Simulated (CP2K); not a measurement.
# SiHCl2O (SMILES [O][SiH](Cl)Cl) at PM6

Aim: the energy change on altering one bond length of SiHCl2O at PM6, from 2 runs. 

The calculation is run with CP2K 2026.2.

9 further runs of the same task are left out: 7 that didn't finish, 2 set aside as unsound or not needed.

**1. Starting point**

SiHCl2O has 5 atoms, charge 0, and is taken as a doublet. As SMILES, `[O][SiH](Cl)Cl`. The shape is that of a PBE0-D4/def2-TZVP optimisation.

Bond lengths: O1–Si2 1.649 Å, Si2–Cl3 2.028 Å, Si2–Cl4 2.028 Å, Si2–H5 1.479 Å. Angles: O1–Si2–Cl3 111.9°, O1–Si2–Cl4 111.9°, Cl3–Si2–Cl4 108.4°, O1–Si2–H5 101.4°, Cl3–Si2–H5 111.6°, Cl4–Si2–H5 111.6°.

**2. The energy at PM6**

Contents of mol.inp:

```
&GLOBAL
   PROJECT mol
   RUN_TYPE ENERGY
   PRINT_LEVEL MEDIUM
&END GLOBAL

&FORCE_EVAL
   METHOD QUICKSTEP
   &DFT
      CHARGE 0
      MULTIPLICITY 2
      LSD T
      ! Quickstep
      &QS
         METHOD PM6
         EPS_DEFAULT 1.0E-10
         &SE
            &COULOMB
               CUTOFF [angstrom] 50
               RC_RANGE [angstrom] 0
            &END COULOMB
            &EXCHANGE
               CUTOFF [angstrom] 50
               RC_RANGE [angstrom] 0
            &END EXCHANGE
         &END SE
      &END QS
      &POISSON
         PERIODIC NONE
         POISSON_SOLVER ANALYTIC
      &END POISSON
      &SCF
         SCF_GUESS ATOMIC
         EPS_SCF 1.0E-07
         MAX_SCF 40
         &OT ON
            MINIMIZER DIIS
            PRECONDITIONER FULL_ALL
         &END OT
         &OUTER_SCF
            EPS_SCF 1.0E-07
            MAX_SCF 10
         &END OUTER_SCF
      &END SCF
      ! extra output
      &PRINT
         &MOMENTS
            PERIODIC F
            REFERENCE COM
            MAX_MOMENT 1
         &END MOMENTS
         &MO_CUBES
            NLUMO 3
            NHOMO -1
            WRITE_CUBE F
         &END MO_CUBES
         &HIRSHFELD OFF
         &END HIRSHFELD
      &END PRINT
   &END DFT
   ! structure
   &SUBSYS
      &CELL
         ABC [angstrom] 18.6 19 18.8
         PERIODIC NONE
      &END CELL
      &COORD
         UNIT bohr
         O      0.1740438    -1.3587131     2.8669035
         Si     0.1593039    -0.0755890     0.0281569
         Cl    -0.9896496     3.5802751     0.1148953
         Cl    -2.1015644    -1.9957398    -2.3995742
         H      2.8519747    -0.2893171    -0.6884272
      &END COORD
      &TOPOLOGY
         &CENTER_COORDINATES
         &END CENTER_COORDINATES
      &END TOPOLOGY
   &END SUBSYS
&END FORCE_EVAL
```

The run is started by

```
$ OMP_NUM_THREADS=1 cp2k.psmp mol.inp > mol.out
```

Standard output:

```text
CP2K| version string:                                       CP2K version 2026.2
[...]
 GLOBAL| Method name                                                        CP2K
[...]
 GLOBAL| Run type                                                         ENERGY
[...]
                             - Atoms:                                          5
[...]
                             - Spherical basis functions:                     32
[...]
 Number of electrons:                                                         13
[...]
     1 OT DIIS     0.15E+00    0.0     0.15082716       -29.7986630948 -2.98E+01
[...]
    26 OT DIIS     0.15E+00    0.0     0.00000007       -32.6326860386 -3.54E-11
  *** SCF run converged in    26 steps ***
  Core-core repulsion energy [eV]:                           1119.84529225693814
  Core Hamiltonian energy [eV]:                             -1425.33968020512089
  Two-electron integral energy [eV]:                        -1164.97231623674065
  Electronic energy [eV]:                                   -2007.82583832349155
  Total energy [eV]:                                         -887.98054606655319
  Atomic reference energy [eV]:                               884.67775981054353
  Heat of formation [kcal/mol]:                               -76.16406646971367
[...]
 SE_DIPOLE| Moment [Debye]         -0.86834812      -0.01569547       0.41946837
 SE_DIPOLE| Derivative [a.u.]       0.00000000       0.00000000       0.00000000
 *** WARNING in qs_scf_post_se.F:140 :: Printing of MO cube files not ***
 *** implemented for Semi-Empirical method.                           ***
 ENERGY| Total FORCE_EVAL ( QS ) energy [hartree]            -32.632686038589824
[...]
```

Wall time 1.2 s (1 thread of Arm Neoverse V1, shared host); peak memory 0.14 GiB.

**3. The distorted shape, same level**

Contents of calc.inp:

```
&GLOBAL
    PROJECT_NAME calc
    RUN_TYPE ENERGY
    PRINT_LEVEL MEDIUM
&END GLOBAL
&FORCE_EVAL
    METHOD QS
    &DFT
        CHARGE 0
        MULTIPLICITY 2
        UKS T
        &QS
            METHOD PM6
            EPS_DEFAULT 1.0E-10
            &SE
                &COULOMB
                    CUTOFF [angstrom] 50
                    RC_RANGE [angstrom] 0
                &END COULOMB
                &EXCHANGE
                    CUTOFF [angstrom] 50
                    RC_RANGE [angstrom] 0
                &END EXCHANGE
            &END SE
        &END QS
        &POISSON
            PERIODIC NONE
            POISSON_SOLVER ANALYTIC
        &END POISSON
        &SCF
            SCF_GUESS ATOMIC
            EPS_SCF 1.0E-07
            MAX_SCF 40
            &OT ON
                MINIMIZER CG
                PRECONDITIONER FULL_SINGLE_INVERSE
                LINESEARCH 3PNT
            &END OT
            &OUTER_SCF
                EPS_SCF 1.0E-07
                MAX_SCF 10
            &END OUTER_SCF
        &END SCF
        &PRINT
            &MOMENTS
                PERIODIC F
                REFERENCE COM
                MAX_MOMENT 1
            &END MOMENTS
            &MO_CUBES
                NLUMO 3
                NHOMO -1
                WRITE_CUBE F
            &END MO_CUBES
            &HIRSHFELD OFF
            &END HIRSHFELD
        &END PRINT
    &END DFT
    &SUBSYS
        &CELL
            ABC [angstrom] 18.6 19.9 18.8
            PERIODIC NONE
        &END CELL
        &COORD
            UNIT bohr
            O      0.7485111    -3.1866168     2.8235343
            Si     0.7337712    -1.9034928    -0.0152123
            Cl    -0.9896496     3.5802751     0.1148953
            Cl    -1.5270971    -3.8236435    -2.4429434
            H      3.4264420    -2.1172208    -0.7317964
        &END COORD
        &TOPOLOGY
            &CENTER_COORDINATES
            &END CENTER_COORDINATES
        &END TOPOLOGY
    &END SUBSYS
&END FORCE_EVAL
```

The run is started by

```
$ OMP_NUM_THREADS=1 cp2k.psmp -i calc.inp -o calc.out
```

Standard output:

```text
CP2K| version string:                                       CP2K version 2026.2
[...]
 GLOBAL| Method name                                                        CP2K
[...]
 GLOBAL| Run type                                                         ENERGY
[...]
                             - Atoms:                                          5
[...]
                             - Spherical basis functions:                     32
[...]
 Number of electrons:                                                         13
[...]
     1 OT CG       0.64E-01    0.0     0.11588165       -29.8647409523 -2.99E+01
[...]
    36 OT CG       0.52E+00    0.0     0.00000007       -32.5513840248 -2.76E-12
  *** SCF run converged in    36 steps ***
  Core-core repulsion energy [eV]:                           1003.42633268655823
  Core Hamiltonian energy [eV]:                             -1428.59403127188170
  Two-electron integral energy [eV]:                         -921.20101435090396
  Electronic energy [eV]:                                   -1889.19453844733380
  Total energy [eV]:                                         -885.76820576077557
  Atomic reference energy [eV]:                               884.67775981054353
  Heat of formation [kcal/mol]:                               -25.14628298576290
[...]
 SE_DIPOLE| Moment [Debye]          0.29170621      -5.08179262       3.45782642
 SE_DIPOLE| Derivative [a.u.]       0.00000000       0.00000000       0.00000000
 *** WARNING in qs_scf_post_se.F:140 :: Printing of MO cube files not ***
 *** implemented for Semi-Empirical method.                           ***
 ENERGY| Total FORCE_EVAL ( QS ) energy [hartree]            -32.551384024791489
[...]
```

It took 2.2 s on 1 thread of Arm Neoverse V1, shared host; peak memory 0.14 GiB.

**4. What came out**

Level: PM6.

```
                                                           quantity           value
                                          first shape: total energy    -32.63269 Eh
                                         first shape: dipole moment          0.96 D
                                     first shape: heat of formation  -76.2 kcal/mol
                                      distorted shape: total energy    -32.55138 Eh
                                     distorted shape: dipole moment          6.15 D
                                 distorted shape: heat of formation  -25.1 kcal/mol
energy change with the Si2–Cl3 bond stretched from 2.028 to 3.043 Å        2.212 eV
```

What this shows: With the Si2–Cl3 bond stretched from 2.028 to 3.043 Å the energy rises by 2.21 eV (51 kcal/mol). The first shape isn't relaxed at this level, so the change isn't measured from a minimum.
